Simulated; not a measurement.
# Si8HW6C11 interface cell: levels of theory, part 2 of 3

Aim: for Si8HW6C11 interface cell, compare levels of theory; the runs are relaxing the atoms and single point.

DFT PBE, scalar-relativistic, plane waves, PAW, and further levels as typed in the inputs. Earlier steps stand in the parts before.

## 3. Single point: mesh 24×24×1

It takes the final geometry of step 2.

input.yaml reads:

```yaml
crystal:
  lattice:
    - [3.081, 0.0, 0.0]
    - [-1.5405, 2.6682242691, 0.0]
    - [0.0, 0.0, 46.0590625]
  atoms:
    - { symbol: H, position: [0.0, 0.0, 0.1303105672] }
    - { symbol: C, position: [0.0, 0.0, 0.1543049054] }
    - { symbol: Si, position: [0.3333333333, 0.6666666667, 0.1674425683] }
    - { symbol: C, position: [0.3333333333, 0.6666666667, 0.2086949799] }
    - { symbol: Si, position: [0.0, 0.0, 0.2225193902] }
    - { symbol: C, position: [0.0, 0.0, 0.2636337613] }
    - { symbol: Si, position: [0.6666666667, 0.3333333333, 0.2775441066] }
    - { symbol: C, position: [0.6666666667, 0.3333333333, 0.3188016977] }
    - { symbol: Si, position: [0.0, 0.0, 0.3325693917] }
    - { symbol: C, position: [0.0, 0.0, 0.3736959037] }
    - { symbol: Si, position: [0.3333333333, 0.6666666667, 0.3876031962] }
    - { symbol: C, position: [0.3333333333, 0.6666666667, 0.4288633249] }
    - { symbol: Si, position: [0.0, 0.0, 0.4426301956] }
    - { symbol: C, position: [0.0, 0.0, 0.4837612221] }
    - { symbol: Si, position: [0.6666666667, 0.3333333333, 0.4976672292] }
    - { symbol: C, position: [0.6666666667, 0.3333333333, 0.53893841] }
    - { symbol: Si, position: [0.0, 0.0, 0.5525594752] }
    - { symbol: C, position: [0.0, 0.0, 0.5932238413] }
    - { symbol: W, position: [0.3333333333, 0.6666666667, 0.6171899884] }
    - { symbol: W, position: [0.6666666667, 0.3333333333, 0.6666574956] }
    - { symbol: C, position: [0.0, 0.0, 0.6923132654] }
    - { symbol: W, position: [0.3333333333, 0.6666666667, 0.7177522359] }
    - { symbol: W, position: [0.6666666667, 0.3333333333, 0.7680233199] }
    - { symbol: C, position: [0.0, 0.0, 0.7941020207] }
    - { symbol: W, position: [0.3333333333, 0.6666666667, 0.8202001449] }
    - { symbol: W, position: [0.6666666667, 0.3333333333, 0.8660970107] }
scf:
  occupations: { method: gaussian, width: 0.05 }
output:
  forces: true
  stress: false
  eigenvalues: true
kpoints:
  mp_grid: { grid: [24, 24, 1] }
hamiltonian:
  xc: pbe
efield:
  axis: 3
  dipole_correction: true
```

Launch:

```
$ dft run input.yaml --threads 4 --pin off --max-ram 14336MiB --backend cpu --events-out ev --progress --plain --runs-dir out
```

The log of the run (excerpt; [...] marks lines left out):

```text
Warning: RAYON_NUM_THREADS=4 ignored (pool sized by the plan → 4); use --threads N
[...]
Pseudopotentials: kind: paw
Pseudopotential: H, paw, valence charge 1, recommended cutoff 420 eV (normal), H.paw
Pseudopotential: C, paw, valence charge 4, recommended cutoff 420 eV (normal), C.paw
Pseudopotential: Si, paw, valence charge 4, recommended cutoff 420 eV (normal), Si.paw
Pseudopotential: W, paw, valence charge 14, recommended cutoff 420 eV (normal), W.paw
Functional definition: PBE
[...]
Crystal: 26 atoms, lattice volume = 378.642 Å³
[...]
WARN: efield: at this solve's end the planar-averaged density reaches 2.01e-3 e/Å³ inside the ramp window [0.9265, 0.0699] (bound 1e-5 e/Å³); the window's nearer edge stands 2.78 Å from this solve's nearest atom along the axis. Its work functions, free energy, forces, stress, dipole, [...]
Vacuum region:   at the solve's end the planar-averaged density reaches 2.01e-3 e/Å³ inside the ramp window [0.9265, 0.0699] (bound 1e-5 e/Å³)
[...]
--- Forces (eV/Å), atoms counted from 1 ---
  atom   1  H      0.00000000     0.00000000    -0.00021307
  atom   2  C      0.00000000    -0.00000000     0.00076054
  atom   3  Si     0.00000000     0.00000000     0.00029266
  atom   4  C      0.00000000     0.00000000     0.00059266
  atom   5  Si     0.00000000    -0.00000000    -0.00163000
  atom   6  C      0.00000000     0.00000000     0.00144232
  atom   7  Si     0.00000000    -0.00000000    -0.00081887
  atom   8  C      0.00000000    -0.00000000     0.00128583
[...]
--- Band table (eV; the first three rows and the last of 61) ---
[...]
```

Wall time 1.9 min (4 threads of AMD EPYC 7R43 (Zen 3), shared host); peak memory 2.2 GiB.

## 4. Single point: LDA, mesh 21×21×1

It takes the final geometry of step 2.

input.yaml, as its differences from that of step 3:

```diff
@@ -39,5 +39,5 @@
 kpoints:
-  mp_grid: { grid: [24, 24, 1] }
+  mp_grid: { grid: [21, 21, 1] }
 hamiltonian:
-  xc: pbe
+  xc: lda
 efield:
```

Launch:

```
$ dft run input.yaml --threads 4 --pin off --max-ram 14336MiB --backend cpu --events-out ev --progress --plain --runs-dir out
```

The log of the run (excerpt; [...] marks lines left out):

```text
Warning: RAYON_NUM_THREADS=4 ignored (pool sized by the plan → 4); use --threads N
[...]
Pseudopotentials: kind: paw
Pseudopotential: H, paw, valence charge 1, recommended cutoff 420 eV (normal), H.paw
Pseudopotential: C, paw, valence charge 4, recommended cutoff 420 eV (normal), C.paw
Pseudopotential: Si, paw, valence charge 4, recommended cutoff 420 eV (normal), Si.paw
Pseudopotential: W, paw, valence charge 14, recommended cutoff 420 eV (normal), W.paw
Functional definition: SPW92
[...]
Crystal: 26 atoms, lattice volume = 378.642 Å³
Basis set: ecut = 420 eV, 7365 PW (Γ)
[...]
WARN: efield: at this solve's end the planar-averaged density reaches 2.02e-3 e/Å³ inside the ramp window [0.9265, 0.0699] (bound 1e-5 e/Å³); the window's nearer edge stands 2.78 Å from this solve's nearest atom along the axis. Its work functions, free energy, forces, stress, dipole, [...]
Vacuum region:   at the solve's end the planar-averaged density reaches 2.02e-3 e/Å³ inside the ramp window [0.9265, 0.0699] (bound 1e-5 e/Å³)
[...]
--- Forces (eV/Å), atoms counted from 1 ---
  atom   1  H     -0.00000000     0.00000000    -0.06664054
  atom   2  C      0.00000000    -0.00000000     0.41155421
  atom   3  Si     0.00000000     0.00000000     0.03840343
  atom   4  C      0.00000000     0.00000000     0.01174726
  atom   5  Si     0.00000000    -0.00000000    -0.00690520
  atom   6  C      0.00000000     0.00000000     0.00725960
  atom   7  Si     0.00000000    -0.00000000    -0.01608378
  atom   8  C      0.00000000    -0.00000000     0.01219817
[...]
--- Band table (eV; the first three rows and the last of 48) ---
[...]
```

Wall time 97 s (4 threads of AMD EPYC 7R43 (Zen 3), shared host); peak memory 2 GiB.

[end of part 2 of 3]
